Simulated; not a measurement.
This script for the interaction energy of a dimer with the counterpoise correction of FI with the program through its Python package holds a mistake.

`fi_dimer.py`:
```python
"""Binding of a FI dimer at a trial geometry."""

import dft as az

FIRST = [
    ("I", (0.0, 0.0, -0.9625)),
    ("F", (0.0, 0.0, 0.9625)),
]
SECOND = [
    ("I", (-1.6639, -3.0067, 0.0022)),
    ("F", (-2.4443, -3.4488, 1.7055)),
]

def energy(atoms, ghosts=()):
    molecule = az.Crystal.molecule()
    for symbol, xyz in atoms:
        molecule = molecule.atom(symbol, xyz)
    calc = (
        molecule.calculation()
        .basis(gaussian="def2-SVPD")
        .functional("pbe0", dispersion="d3bj")
        .kpoints(2, 2, 2)
    )
    deck = calc.input()
    if ghosts:
        deck = deck.set(az.key.basis.gaussian.ghost_atoms, [{"symbol": s, "position_ang": list(xyz)} for s, xyz in ghosts])
    return az.Session.from_dict(deck).plan().execute().report["free_energy_ev"]


def main() -> None:
    # ghost atoms carry the functions of the partner
    both = energy(FIRST + SECOND)
    alone = energy(FIRST) + energy(SECOND)
    ghosted = energy(FIRST, SECOND) + energy(SECOND, FIRST)
    print(f"dimer {both:.6f} eV")
    print(f"interaction, uncorrected   {96.485332 * (both - alone):8.3f} kJ/mol")
    print(f"interaction, counterpoise  {96.485332 * (both - ghosted):8.3f} kJ/mol")
    print(f"basis-set superposition    {96.485332 * (alone - ghosted):8.3f} kJ/mol")


if __name__ == "__main__":
    main()
```

Output of `python fi_dimer.py`:
```text
Traceback (most recent call last):
  File "fi_dimer.py", line 42, in <module>
    main()
    ~~~~^^
  File "fi_dimer.py", line 32, in main
    both = energy(FIRST + SECOND)
  File "fi_dimer.py", line 27, in energy
    return az.Session.from_dict(deck).plan().execute().report["free_energy_ev"]
           ~~~~~~~~~~~~~~~~~~~~^^^^^^
dft.RefusalError: invalid value for `basis.gaussian`: such a run doesn't read kpoints; remove what it names
```

Why does it end like this?

The fault: a molecule in a Gaussian basis takes no k-points. The correction:

```diff
--- before
+++ after
@@ -21,3 +21,2 @@
         .functional("pbe0", dispersion="d3bj")
-        .kpoints(2, 2, 2)
     )
```

With that change:

```console
$ python fi_dimer.py
dimer -21624.767935 eV
interaction, uncorrected     -4.303 kJ/mol
interaction, counterpoise    -3.169 kJ/mol
basis-set superposition       1.133 kJ/mol
```

Caveats:
- Total energies depend on the basis set; only differences at equal settings carry meaning.
- The dimer is a generated trial pose of unrelaxed monomers, not a minimum, so the figure is no binding energy, and the basis set is small.
- def2 sets replace the cores of elements past krypton by effective core potentials.
- The spin state was assumed, and another may lie lower.
- Timing: 13 s on 1 thread of Arm Neoverse V1, on a shared host, peak memory 0.35 GiB.
